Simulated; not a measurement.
# K2BrCl: one candidate structure, part 4 of 4

Where does K2BrCl go from the start given, Na2ZnGe type (Cmcm, No. 63)?

DFT PBE, scalar-relativistic, plane waves, PAW. The steps go on from the part before.

## (5) Changed: scf.algorithm direct_min, chi_scale 0.1

Input file input.yaml:

```yaml
crystal:
  lattice:
    - [4.2422274213, -4.8503651305, 0.0]
    - [4.2422274213, 4.8503651305, 0.0]
    - [0.0, 0.0, 8.1884511436]
  atoms:
    - { symbol: K, position: [0.1505566222, 0.3888645559, 0.25] }
    - { symbol: K, position: [0.8494433778, 0.6111354441, 0.75] }
    - { symbol: K, position: [0.3888645559, 0.1505566222, 0.75] }
    - { symbol: K, position: [0.6111354441, 0.8494433778, 0.25] }
    - { symbol: Br, position: [0.111615479, 0.888384521, 0.25] }
    - { symbol: Br, position: [0.888384521, 0.111615479, 0.75] }
    - { symbol: Cl, position: [0.5, 0.5, 0.0] }
    - { symbol: Cl, position: [0.5, 0.5, 0.5] }
basis:
  ecutwfc: 420
kpoints:
  mp_grid: { grid: [4, 4, 4] }
hamiltonian:
  xc: pbe
scf:
  occupations: { method: gaussian, width: 0.02 }
  algorithm: direct_min
  initial_density: { chi_scale: 0.1 }
output:
  forces: true
  eigenvalues: true
  stress: true
relax:
  adjacent_minimum: "off"
  f_tol: 0.01
  max_steps: 80
  cell: { stress_tol: 0.05 }
```

The run is started by

```sh
> dft run input.yaml --threads 1 --pin off --max-ram 2560MiB --backend cpu --events-out ev --progress --plain --runs-dir out
```

Log:

```text
Warning: RAYON_NUM_THREADS=1 ignored (pool sized by the plan → 1); use --threads N
Engine: dft, aarch64-unknown-linux-gnu
Pseudopotentials: kind: paw
Pseudopotential: K, paw, valence charge 9, recommended cutoff 420 eV (normal), K.paw
Pseudopotential: Br, paw, valence charge 7, recommended cutoff 420 eV (normal), Br.paw
Pseudopotential: Cl, paw, valence charge 7, recommended cutoff 420 eV (normal), Cl.paw
Functional definition: PBE
  parameter kappa = 0.804
  parameter beta = 0.06672455060314922
  exchange = pbe_x(kappa = kappa, mu = beta*pi^2/3)
  correlation = pbe_c(beta = beta)
Crystal: 8 atoms, lattice volume = 336.977 Å³
Basis set: ecut = 420 eV, 6641 PW (Γ), exchange–correlation on 90×90×120 points (8 copies of the dense FFT grid, shifted against one another)
Bands: 40, of which v1, the nominal top of the filled ones, is band 32 counted from 1 (31 counted from 0)
Symmetry: 8 space group operations
Space group: Cmcm (ITA 63), of the structure as read, at distance tolerance 7.0e-5 Å
k-points: 21 of 64
Non-local potential: K, projectors of the file, l = 0: 3, l = 1: 2, l = 2: 2
Non-local potential: Br, projectors of the file, l = 0: 2, l = 1: 2, l = 2: 2
Non-local potential: Cl, projectors of the file, l = 0: 2, l = 1: 2, l = 2: 2
PAW form: soft (Blöchl's): semilocal exchange-correlation on the pseudo side does not see the compensation charge
PAW one-centre angular grid: K, 110 points (default); XC on 64 Gauss nodes
PAW one-centre angular grid: Br, 110 points (default); XC on 64 Gauss nodes
PAW one-centre angular grid: Cl, 110 points (default); XC on 64 Gauss nodes
Initial density: superposition of atomic densities (chi_scale 0.1, normalization cell, long waves kept (reshape's long-wave potential 0.01 eV rms))
Initial wavefunctions: pseudopotential atomic-orbital guess
Functional: x = pbe(κ = 0.804, μ = 0.2195149727645171), c = pbe(β = 0.06672455060314922)
iter 1 solved again at ethr=1.04e-2 eV; its pass at ethr=1.00e-1 eV (dr2=6.65e0 eV) is discarded
SCF iter   1: F=—  HF=-13893.238043 eV  |F-HF|=—  |Δ(HF+E_count)|=         —  Δρ=3.56e-2  dr2=6.90e0  ethr=1.04e-2  ⟨swp⟩=7.9  Hψ=4806  notcnv=0
preconditioner: auto → Resta (q_TF=auto, 2.068 Å⁻¹)  ε∞=3.8  [insulator: Δε(μ)=2.504 eV  Ē_g=5.875 eV  σ=0.020 eV  W_gap=1.00  n_scr=44 (ndim 8)  ℏωp=9.9 eV  f_vac=0.000  D(μ)=0.00/eV (n_scr^D=0)  ε∞_Penn≈3.8]
SCF iter   2: F=—  HF=-13891.970852 eV  |F-HF|=—  |Δ(HF+E_count)|=    1.27e0  Δρ=3.18e-2  dr2=4.09e0  ethr=1.04e-2  ⟨swp⟩=5.9  Hψ=2821  notcnv=0  defer=14
iter 3 solved again at ethr=1.99e-4 eV; its pass at ethr=6.39e-3 eV (dr2=1.28e-1 eV) is discarded
SCF iter   3: F=—  HF=-13890.356260 eV  |F-HF|=—  |Δ(HF+E_count)|=    1.61e0  Δρ=5.26e-3  dr2=1.43e-1  ethr=1.99e-4  ⟨swp⟩=6.7  Hψ=4189  notcnv=0  defer=34
SCF iter   4: F=—  HF=-13890.305962 eV  |F-HF|=—  |Δ(HF+E_count)|=   5.03e-2  Δρ=5.25e-4  dr2=1.44e-3  ethr=1.99e-4  ⟨swp⟩=4.7  Hψ=1913  notcnv=0  defer=17
SCF iter   5: F=—  HF=-13890.305475 eV  |F-HF|=—  |Δ(HF+E_count)|=   4.87e-4  Δρ=4.89e-5  dr2=8.06e-6  ethr=2.24e-6  ⟨swp⟩=5.2  Hψ=2194  notcnv=0  defer=22
SCF iter   6: F=—  HF=-13890.305479 eV  |F-HF|=—  |Δ(HF+E_count)|=   4.47e-6  Δρ=1.39e-5  dr2=1.07e-6  ethr=1.26e-8  ⟨swp⟩=5.4  Hψ=2590  notcnv=0  defer=14
SCF iter   7: F=—  HF=-13890.305479 eV  |F-HF|=—  |Δ(HF+E_count)|=   3.58e-7  Δρ=4.10e-6  dr2=8.17e-8  ethr=1.66e-9  ⟨swp⟩=3.3  Hψ=1867  notcnv=0  defer=6
SCF iter   8: F=-13890.305479 eV  HF=-13890.305479 eV  |F-HF|=1.01e-9  |Δ(HF+E_count)|=   2.55e-8  Δρ=5.82e-7  dr2=1.35e-9  ethr=1.28e-10  ⟨swp⟩=3.2  Hψ=1734  notcnv=0  defer=6
the search or the solves at the SCF's close seem to have found levels that the self-consistency loop had missed (the run counts 1). By its estimate they hold under 1e-12 electrons; where the run keeps them, the occupations were computed again with them
SCF 1 converged in 8 iterations: F = -13890.305479 eV  dr2 = 1.35e-9
  Residual-converged pass: ⟨swp⟩=3.0  Hψ=2117  notcnv=0  max |occ|·‖R‖ = 5.7e-6 eV (tolerance 6.7e-6 eV)  dr2=1.54e-9  dr2_onsite=3.50e-11  max |Δocc| = 0.0e0
relax step   1: F+E_penalty+E_count = -13890.30547869 eV  Δ(F+E_penalty+E_count) = +0.000e0 eV  max|allowed force component| = 1.699e-2 eV/Å  Δτ_max = 0.0000 Å  P = +0.037 GPa  Ω = 336.977 Å³  (8 SCF iters, dr2 threshold 1.00e-7 eV, accepted)
Crystal: 8 atoms, lattice volume = 337.706 Å³
Basis set: ecut = 420 eV, 6657 PW (Γ), exchange–correlation on 90×90×120 points (8 copies of the dense FFT grid, shifted against one another)
Initial density: handed on by an earlier stage of this run
Initial wavefunctions: those handed on with the density
iter 1 solved again at ethr=2.74e-6 eV; its pass at ethr=1.00e-1 eV (dr2=1.75e-3 eV) is discarded
SCF iter   1: F=—  HF=-13890.307204 eV  |F-HF|=—  |Δ(HF+E_count)|=         —  Δρ=7.72e-4  dr2=2.87e-3  ethr=2.74e-6  ⟨swp⟩=11.1  Hψ=5167  notcnv=1
preconditioner: auto → Resta (q_TF=auto, 2.068 Å⁻¹)  ε∞=2.3  [insulator: Δε(μ)=3.756 eV  Ē_g=13.458 eV  σ=0.020 eV  W_gap=1.00  n_scr=44 (ndim 8)  ℏωp=15.1 eV  f_vac=0.238  D(μ)=0.00/eV (n_scr^D=0)  ε∞_Penn≈2.3]
SCF iter   2: F=—  HF=-13890.307349 eV  |F-HF|=—  |Δ(HF+E_count)|=   1.46e-4  Δρ=7.44e-4  dr2=2.90e-3  ethr=2.74e-6  ⟨swp⟩=4.4  Hψ=2743  notcnv=0  defer=2
iter 3 solved again at ethr=2.69e-8 eV; its pass at ethr=2.74e-6 eV (dr2=1.72e-5 eV) is discarded
SCF iter   3: F=—  HF=-13890.306270 eV  |F-HF|=—  |Δ(HF+E_count)|=   1.08e-3  Δρ=4.25e-5  dr2=1.88e-5  ethr=2.69e-8  ⟨swp⟩=2.3  Hψ=3144  notcnv=0
SCF iter   4: F=—  HF=-13890.306263 eV  |F-HF|=—  |Δ(HF+E_count)|=   6.92e-6  Δρ=3.56e-6  dr2=5.10e-8  ethr=2.69e-8  ⟨swp⟩=2.0  Hψ=1515  notcnv=0
SCF iter   5: F=-13890.306263 eV  HF=-13890.306263 eV  |F-HF|=5.49e-10  |Δ(HF+E_count)|=   1.47e-9  Δρ=6.60e-7  dr2=9.62e-10  ethr=7.97e-11  ⟨swp⟩=4.0  Hψ=2253  notcnv=0
SCF 2 converged in 5 iterations: F = -13890.306263 eV  dr2 = 9.62e-10
  Residual-converged pass: ⟨swp⟩=3.0  Hψ=2062  notcnv=0  max |occ|·‖R‖ = 2.6e-6 eV (tolerance 3.1e-6 eV)  dr2=9.28e-10  dr2_onsite=4.60e-11  max |Δocc| = 0.0e0
relax step   2: F+E_penalty+E_count = -13890.30626260 eV  Δ(F+E_penalty+E_count) = -7.839e-4 eV  max|allowed force component| = 5.719e-3 eV/Å  Δτ_max = 0.0211 Å  P = +0.021 GPa  Ω = 337.706 Å³  energy of the carried Pulay correction = -1.241e-5 eV  (5 SCF iters, dr2 threshold 2.11e-8 eV, accepted)
Crystal: 8 atoms, lattice volume = 338.850 Å³
Basis set: ecut = 420 eV, 6673 PW (Γ), exchange–correlation on 90×90×120 points (8 copies of the dense FFT grid, shifted against one another)
iter 1 solved again at ethr=5.07e-7 eV; its pass at ethr=1.00e-1 eV (dr2=3.25e-4 eV) is discarded
SCF iter   1: F=—  HF=-13890.306925 eV  |F-HF|=—  |Δ(HF+E_count)|=         —  Δρ=3.04e-4  dr2=4.26e-4  ethr=5.07e-7  ⟨swp⟩=13.8  Hψ=5780  notcnv=1
preconditioner: auto → Resta (q_TF=auto, 2.067 Å⁻¹)  ε∞=2.3  [insulator: Δε(μ)=3.756 eV  Ē_g=13.456 eV  σ=0.020 eV  W_gap=1.00  n_scr=44 (ndim 8)  ℏωp=15.1 eV  f_vac=0.238  D(μ)=0.00/eV (n_scr^D=0)  ε∞_Penn≈2.3]
SCF iter   2: F=—  HF=-13890.306944 eV  |F-HF|=—  |Δ(HF+E_count)|=   1.92e-5  Δρ=2.69e-4  dr2=3.77e-4  ethr=5.07e-7  ⟨swp⟩=4.0  Hψ=2425  notcnv=0
iter 3 solved again at ethr=4.89e-9 eV; its pass at ethr=5.07e-7 eV (dr2=3.13e-6 eV) is discarded
SCF iter   3: F=—  HF=-13890.306804 eV  |F-HF|=—  |Δ(HF+E_count)|=   1.40e-4  Δρ=2.04e-5  dr2=3.68e-6  ethr=4.89e-9  ⟨swp⟩=3.0  Hψ=3175  notcnv=0
SCF iter   4: F=—  HF=-13890.306803 eV  |F-HF|=—  |Δ(HF+E_count)|=   1.27e-6  Δρ=3.90e-6  dr2=4.91e-8  ethr=4.89e-9  ⟨swp⟩=2.0  Hψ=1512  notcnv=0
SCF iter   5: F=-13890.306803 eV  HF=-13890.306803 eV  |F-HF|=5.04e-10  |Δ(HF+E_count)|=   1.68e-8  Δρ=5.85e-7  dr2=8.56e-10  ethr=7.67e-11  ⟨swp⟩=3.6  Hψ=1958  notcnv=0
SCF 3 converged in 5 iterations: F = -13890.306803 eV  dr2 = 8.56e-10
  Residual-converged pass: ⟨swp⟩=3.2  Hψ=2173  notcnv=0  max |occ|·‖R‖ = 2.3e-6 eV (tolerance 2.5e-6 eV)  dr2=1.06e-9  dr2_onsite=4.92e-11  max |Δocc| = 0.0e0
relax step   3: F+E_penalty+E_count = -13890.30680287 eV  Δ(F+E_penalty+E_count) = -5.403e-4 eV  max|allowed force component| = 3.576e-3 eV/Å  Δτ_max = 0.0092 Å  P = -0.006 GPa  Ω = 338.850 Å³  energy of the carried Pulay correction = -3.182e-5 eV  (5 SCF iters, dr2 threshold 1.42e-8 eV, accepted)
Crystal: 8 atoms, lattice volume = 340.150 Å³
Basis set: ecut = 420 eV, 6649 PW (Γ), exchange–correlation on 90×90×120 points (8 copies of the dense FFT grid, shifted against one another)
iter 1 solved again at ethr=4.93e-6 eV; its pass at ethr=1.00e-1 eV (dr2=3.16e-3 eV) is discarded
SCF iter   1: F=—  HF=-13890.308190 eV  |F-HF|=—  |Δ(HF+E_count)|=         —  Δρ=9.44e-4  dr2=4.02e-3  ethr=4.93e-6  ⟨swp⟩=13.1  Hψ=5713  notcnv=1
preconditioner: auto → Resta (q_TF=auto, 2.065 Å⁻¹)  ε∞=2.3  [insulator: Δε(μ)=3.758 eV  Ē_g=13.463 eV  σ=0.020 eV  W_gap=1.00  n_scr=44 (ndim 8)  ℏωp=15.1 eV  f_vac=0.242  D(μ)=0.00/eV (n_scr^D=0)  ε∞_Penn≈2.3]
SCF iter   2: F=—  HF=-13890.308143 eV  |F-HF|=—  |Δ(HF+E_count)|=   4.69e-5  Δρ=8.75e-4  dr2=3.03e-3  ethr=4.93e-6  ⟨swp⟩=5.0  Hψ=2843  notcnv=0  defer=2
iter 3 solved again at ethr=4.29e-8 eV; its pass at ethr=4.73e-6 eV (dr2=2.74e-5 eV) is discarded
SCF iter   3: F=—  HF=-13890.306958 eV  |F-HF|=—  |Δ(HF+E_count)|=   1.19e-3  Δρ=6.11e-5  dr2=3.24e-5  ethr=4.29e-8  ⟨swp⟩=3.1  Hψ=3301  notcnv=0  defer=2
SCF iter   4: F=—  HF=-13890.306946 eV  |F-HF|=—  |Δ(HF+E_count)|=   1.14e-5  Δρ=1.67e-5  dr2=1.19e-6  ethr=4.29e-8  ⟨swp⟩=3.0  Hψ=1629  notcnv=0
SCF iter   5: F=—  HF=-13890.306946 eV  |F-HF|=—  |Δ(HF+E_count)|=   3.91e-7  Δρ=1.93e-6  dr2=7.52e-9  ethr=1.85e-9  ⟨swp⟩=2.9  Hψ=1553  notcnv=0
SCF iter   6: F=-13890.306946 eV  HF=-13890.306946 eV  |F-HF|=4.31e-10  |Δ(HF+E_count)|=   7.10e-9  Δρ=3.80e-7  dr2=5.82e-10  ethr=1.18e-11  ⟨swp⟩=4.2  Hψ=2528  notcnv=0
SCF 4 converged in 6 iterations: F = -13890.306946 eV  dr2 = 5.82e-10
  Residual-converged pass: ⟨swp⟩=3.0  Hψ=1813  notcnv=0  max |occ|·‖R‖ = 1.7e-6 eV (tolerance 1.7e-6 eV)  dr2=5.85e-10  dr2_onsite=1.67e-11  max |Δocc| = 0.0e0
relax step   4: F+E_penalty+E_count = -13890.30694585 eV  Δ(F+E_penalty+E_count) = -1.430e-4 eV  max|allowed force component| = 8.270e-3 eV/Å  Δτ_max = 0.0171 Å  P = +0.018 GPa  Ω = 340.150 Å³  energy of the carried Pulay correction = -5.381e-5 eV  (6 SCF iters, dr2 threshold 6.79e-9 eV, accepted)
Crystal: 8 atoms, lattice volume = 340.376 Å³
Basis set: ecut = 420 eV, 6669 PW (Γ), exchange–correlation on 90×90×120 points (8 copies of the dense FFT grid, shifted against one another)
iter 1 solved again at ethr=7.78e-7 eV; its pass at ethr=1.00e-1 eV (dr2=4.98e-4 eV) is discarded
SCF iter   1: F=—  HF=-13890.307561 eV  |F-HF|=—  |Δ(HF+E_count)|=         —  Δρ=3.69e-4  dr2=6.10e-4  ethr=7.78e-7  ⟨swp⟩=12.7  Hψ=5516  notcnv=0
preconditioner: auto → Resta (q_TF=auto, 2.065 Å⁻¹)  ε∞=2.3  [insulator: Δε(μ)=3.747 eV  Ē_g=13.450 eV  σ=0.020 eV  W_gap=1.00  n_scr=44 (ndim 8)  ℏωp=15.1 eV  f_vac=0.242  D(μ)=0.00/eV (n_scr^D=0)  ε∞_Penn≈2.3]
SCF iter   2: F=—  HF=-13890.307537 eV  |F-HF|=—  |Δ(HF+E_count)|=   2.46e-5  Δρ=3.44e-4  dr2=4.30e-4  ethr=7.78e-7  ⟨swp⟩=4.0  Hψ=2457  notcnv=0
iter 3 solved again at ethr=4.29e-9 eV; its pass at ethr=6.72e-7 eV (dr2=2.74e-6 eV) is discarded
SCF iter   3: F=—  HF=-13890.307364 eV  |F-HF|=—  |Δ(HF+E_count)|=   1.73e-4  Δρ=2.11e-5  dr2=3.34e-6  ethr=4.29e-9  ⟨swp⟩=3.0  Hψ=3244  notcnv=0
SCF iter   4: F=—  HF=-13890.307362 eV  |F-HF|=—  |Δ(HF+E_count)|=   1.21e-6  Δρ=4.71e-6  dr2=1.02e-7  ethr=4.29e-9  ⟨swp⟩=3.0  Hψ=1600  notcnv=0
SCF iter   5: F=—  HF=-13890.307362 eV  |F-HF|=—  |Δ(HF+E_count)|=   3.11e-8  Δρ=6.71e-7  dr2=9.22e-10  ethr=1.59e-10  ⟨swp⟩=3.0  Hψ=1655  notcnv=0
SCF iter   6: F=—  HF=-13890.307362 eV  |F-HF|=—  |Δ(HF+E_count)|=  4.77e-10  Δρ=1.29e-7  dr2=4.99e-11  ethr=1.44e-12  ⟨swp⟩=4.1  Hψ=2474  notcnv=0
SCF iter   7: F=-13890.307362 eV  HF=-13890.307362 eV  |F-HF|=3.64e-12  |Δ(HF+E_count)|=  1.46e-11  Δρ=2.85e-8  dr2=3.43e-12  ethr=1.00e-12  ⟨swp⟩=2.0  Hψ=1512  notcnv=0
SCF 5 converged in 7 iterations: F = -13890.307362 eV  dr2 = 3.43e-12
  Residual-converged pass: ⟨swp⟩=3.1  Hψ=2176  notcnv=0  max |occ|·‖R‖ = 1.6e-7 eV (tolerance 1.9e-7 eV)  dr2=5.58e-12  dr2_onsite=1.31e-13  max |Δocc| = 0.0e0
relax step   5: F+E_penalty+E_count = -13890.30736230 eV  Δ(F+E_penalty+E_count) = -4.165e-4 eV  max|allowed force component| = 1.004e-3 eV/Å  Δτ_max = 0.0073 Å  P = -0.006 GPa  Ω = 340.376 Å³  energy of the carried Pulay correction = -5.763e-5 eV  (7 SCF iters, accepted)
Initial wavefunctions: pseudopotential atomic-orbital guess (no wavefunctions were taken with the density)
iter 1 solved again at ethr=8.67e-6 eV; its pass at ethr=1.00e-1 eV (dr2=5.55e-3 eV) is discarded
SCF iter   1: F=—  HF=-13890.307392 eV  |F-HF|=—  |Δ(HF+E_count)|=         —  Δρ=9.72e-6  dr2=2.06e-7  ethr=8.67e-6  ⟨swp⟩=18.9  Hψ=8031  notcnv=11
eigensolver tolerance schedule: the retry pair's looser diagonalisation over-reported the residual by 26993.97 of it (diagonalisation noise at an unbounded share of the residual, at the tolerance the schedule requests for it); recorded, not acted on — ethr = c·dr2/N_el stays at c = 1.0e-1
preconditioner: auto → Resta (q_TF=auto, 2.065 Å⁻¹)  ε∞=2.3  [insulator: Δε(μ)=3.749 eV  Ē_g=13.454 eV  σ=0.020 eV  W_gap=1.00  n_scr=44 (ndim 8)  ℏωp=15.1 eV  f_vac=0.241  D(μ)=0.00/eV (n_scr^D=0)  ε∞_Penn≈2.3]
SCF iter   2: F=—  HF=-13890.307415 eV  |F-HF|=—  |Δ(HF+E_count)|=   2.34e-5  Δρ=1.09e-5  dr2=5.73e-7  ethr=3.21e-10  ⟨swp⟩=7.0  Hψ=3789  notcnv=0
SCF iter   3: F=—  HF=-13890.307415 eV  |F-HF|=—  |Δ(HF+E_count)|=   1.64e-7  Δρ=6.31e-6  dr2=1.74e-7  ethr=3.21e-10  ⟨swp⟩=4.0  Hψ=2438  notcnv=0
iter 4 solved again at ethr=1.21e-12 eV; its pass at ethr=2.72e-10 eV (dr2=7.71e-10 eV) is discarded
SCF iter   4: F=—  HF=-13890.307415 eV  |F-HF|=—  |Δ(HF+E_count)|=   6.40e-8  Δρ=5.33e-7  dr2=1.15e-9  ethr=1.21e-12  ⟨swp⟩=4.0  Hψ=3667  notcnv=0
eigensolver tolerance schedule calibrated: the retry pair's looser diagonalisation under-reported the residual by θ = 0.33 (0.14/decade); ethr = c·dr2/N_el runs at the constant in force after the calibration composes with the one it found (an armed cap, an earlier calibration), c = 5.1e-2
SCF iter   5: F=-13890.307415 eV  HF=-13890.307415 eV  |F-HF|=7.28e-12  |Δ(HF+E_count)|=  4.51e-10  Δρ=4.85e-8  dr2=1.14e-11  ethr=1.00e-12  ⟨swp⟩=3.0  Hψ=1666  notcnv=0
SCF 6 converged in 5 iterations: F = -13890.307415 eV  dr2 = 1.14e-11
  Residual-converged pass: ⟨swp⟩=3.7  Hψ=2211  notcnv=0  max |occ|·‖R‖ = 1.9e-7 eV (tolerance 1.9e-7 eV)  dr2=1.56e-11  dr2_onsite=3.79e-13  max |Δocc| = 0.0e0
relax step   6: F+E_penalty+E_count = -13890.30741516 eV  Δ(F+E_penalty+E_count) = -5.285e-5 eV  max|allowed force component| = 1.006e-3 eV/Å  Δτ_max = 0.0000 Å  P = -0.006 GPa  Ω = 340.376 Å³  stress off target by 1.65e-2 GPa  SCF on the basis re-selected at this cell (its energy is not comparable with the rows above)  (5 SCF iters)
basis re-selected at this cell: Δ(F+E_penalty+E_count) = -5.285e-5 eV, ΔP = -0.000 GPa vs the last step (what re-selecting the basis moved, of the pressure what is left beyond the Pulay correction that the steps carried, after the strain that the cell walked since its last selection, with what the two solves' SCF thresholds leave and, on support functions, any second-order correction that the steps lacked; it is no measure of the basis error at this ecutwfc). This SCF's stress stands 1.65e-2 GPa from its target on what of the cell is left free (relax.cell.stress_tol is 5.00e-2 GPa) and its largest allowed force component is 1.01e-3 eV/Å (relax.f_tol is 1.00e-2 eV/Å): within both
SCF converged after 5 iterations
Stability not checked: this state was not tested for a lower state beside it, because a direct minimisation reached the state, and no test of it is asked (direct_minimisation; see scf.lower_state_search)
Free energy (F): -13890.307415 eV
Harris-Foulkes:  -13890.307415 eV  (|F-HF|=7.28e-12)
Internal energy: -13890.307415 eV  (E = F + TS)
E sigma→0 (E₀):  -13890.307415 eV
Fermi energy:    1.844757 eV
--- Per-component energies (eV) ---
  E_band       = -626.785129
  E_kinetic    = 1606.669657
  E_local      = -4008.879580  (includes V_loc(G=0)·N_el)
  E_nonlocal   = 247.624483
  E_hartree    = 1386.789225
  E_xc         = -1286.338336
  E_vxc        = -1113.638922  (∫ρ·V_xc dr)
  E_paw        = -8939.009012  (= ΣΔE_a)
  E_vpaw       = -132.139477  (= ΣTr[D̂ρ^β])
  E_aug_tail   = 0.000165  (compensation charges beyond the density's cutoff)
  E_ewald      = -2897.164018
  E_smearing   = -0.000000  (= −TS)
  E_closure    = -0.000000  (closes the sum)
  Σ components = -13890.307415   (vs F -13890.307415, Δ=0.00e0)
--- Forces (eV/Å), atoms counted from 1 ---
  atom   1  K      0.00073066    -0.00084121     0.00000000
  atom   2  K     -0.00073066     0.00084121    -0.00000000
  atom   3  K      0.00073066     0.00084121    -0.00000000
  atom   4  K     -0.00073066    -0.00084121     0.00000000
  atom   5  Br     0.00000000    -0.00100630    -0.00000000
  atom   6  Br    -0.00000000     0.00100630     0.00000000
  atom   7  Cl     0.00000000     0.00000000    -0.00000000
  atom   8  Cl     0.00000000     0.00000000     0.00000000
  max |Σ_I F_I| component: 2.17e-18 eV/Å
--- Stress (GPa, compression-positive) ---
       -0.016463       0.000000       0.000000
        0.000000      -0.006340      -0.000000
        0.000000      -0.000000       0.003962
  P = ⅓ Tr σ = -0.0063 GPa (-0.063 kbar)
--- Band table (eV; the first three rows and the last of 21) ---
  k-point 0: bands = ["-28.3564", "-28.3540", "-28.3454", "-28.3449", "-12.7179", "-12.6520", "-12.3183", "-12.2846", "-11.9305", "-11.8704", "-11.8652", "-11.8636", "-11.8578", "-11.8575", "-11.8476", "-11.8432", "-11.7917", "-11.7850", "-11.6077", "-11.6046", "-1.2296", "-0.9969", "-0.8580", "-0.8407", "-0.8085", "-0.6067", "-0.5279", "-0.4861", "-0.4597", "-0.3981", "-0.3710", "-0.0562", "3.7193", "5.9516", "6.2587", "6.4570", "6.5141", "6.6533", "6.8227", "6.9703"]
  k-point 1: bands = ["-28.3560", "-28.3544", "-28.3453", "-28.3450", "-12.7077", "-12.6611", "-12.3141", "-12.2901", "-11.9235", "-11.8752", "-11.8748", "-11.8744", "-11.8529", "-11.8519", "-11.8451", "-11.8447", "-11.7908", "-11.7860", "-11.6035", "-11.6015", "-1.1499", "-0.9738", "-0.8632", "-0.8575", "-0.8382", "-0.5496", "-0.5335", "-0.4833", "-0.4768", "-0.4646", "-0.3633", "-0.1391", "3.9845", "5.4395", "6.1978", "6.4788", "6.4982", "6.5725", "6.8313", "7.0117"]
  k-point 2: bands = ["-28.3552", "-28.3552", "-28.3451", "-28.3451", "-12.6839", "-12.6839", "-12.3028", "-12.3028", "-11.9022", "-11.9022", "-11.8789", "-11.8789", "-11.8491", "-11.8491", "-11.8444", "-11.8444", "-11.7884", "-11.7884", "-11.5990", "-11.5990", "-0.9789", "-0.9789", "-0.9183", "-0.9183", "-0.7331", "-0.7331", "-0.4750", "-0.4750", "-0.4708", "-0.4708", "-0.2962", "-0.2962", "4.6453", "4.6453", "6.2463", "6.2463", "6.4959", "6.4959", "6.9748", "6.9748"]
  k-point 20: bands = ["-28.3540", "-28.3540", "-28.3461", "-28.3461", "-12.7066", "-12.7066", "-12.6258", "-12.6258", "-11.8904", "-11.8904", "-11.8596", "-11.8596", "-11.8369", "-11.8369", "-11.7767", "-11.7767", "-11.6084", "-11.6084", "-11.4513", "-11.4513", "-1.1959", "-1.1959", "-1.0644", "-1.0644", "-0.7712", "-0.7712", "-0.6347", "-0.6347", "-0.5708", "-0.5708", "-0.3042", "-0.3042", "5.7346", "5.7346", "6.4911", "6.4911", "6.5058", "6.5058", "6.8935", "6.8935"]
--- Relaxed structure (5 steps of the walk, 5 accepted, 1 SCFs on fresh bases) ---
  F+E_penalty+E_count = -13890.30741516 eV   max|allowed force component| = 1.006e-3 eV/Å   (the final SCF, on the basis selected at the relaxed cell)
  cell:  # Å, volume = 340.3764 Å³
    - [4.260441921884577, -4.8137070535905595, -1.3594335983299494e-33]
    - [4.260441921884577, 4.8137070535905595, -2.2655527553571197e-33]
    - [-3.498525577161628e-33, -7.6486122672914525e-34, 8.298415548867832]
  atoms:
    - { symbol: K, position: [0.15158516491635216, 0.39267214050557603, 0.25] }
    - { symbol: K, position: [0.8484148350836476, 0.6073278594944238, 0.7500000000000001] }
    - { symbol: K, position: [0.39267214050557603, 0.15158516491635216, 0.7500000000000001] }
    - { symbol: K, position: [0.6073278594944238, 0.8484148350836476, 0.25] }
    - { symbol: Br, position: [0.10741162164214574, 0.8925883783578543, 0.25] }
    - { symbol: Br, position: [0.8925883783578543, 0.10741162164214574, 0.7500000000000001] }
    - { symbol: Cl, position: [0.5, 0.5, 3.5142268795358016e-35] }
    - { symbol: Cl, position: [0.5, 0.5, 0.5] }
```

Run time: 6.2 min. Hardware: 1 thread of Arm Neoverse V1, shared host; peak memory 0.85 GiB.

```
    run     ending  energy change  pressure (GPa)  gap (eV)  force (eV/Å)  cycles     time
 step 4  converged              0             0.0      3.75          0.00       -  1.8 min
variant  converged   0.0 meV/atom             0.0      3.75          0.00       -  6.2 min
```

The changed solver and start doesn't alter the result here (within 0.5 meV/atom). Cost: 6.2 min against 1.8 min.

## (6) Results

What follows sums up all 4 parts. Changes of volume or cell count from the first structure of part 1.

Formation energies count from the elements, computed with the same settings in runs not shown here.

```
                          quantity                                                                      value
               cell (conventional)  a = 8.521 Å, b = 9.628 Å, c = 8.298 Å, α = 90.00°, β = 90.00°, γ = 90.00°
                       space group                                                              Cmcm (No. 63)
                            volume                                                              42.55 Å³/atom
                   gap on the mesh                                                                    3.75 eV
formation energy from the elements                                                             -1.740 eV/atom
```

**Reading.** The space group stayed Cmcm, and from the first guess the volume went from 37.44 to 42.55 Å³/atom. With -1.74 eV/atom it lies under the elements, which doesn't yet make it stable against other compounds of them.

These are semilocal Kohn-Sham gaps, which aren't the measured quantity. Such gaps usually fall short of the measured ones.
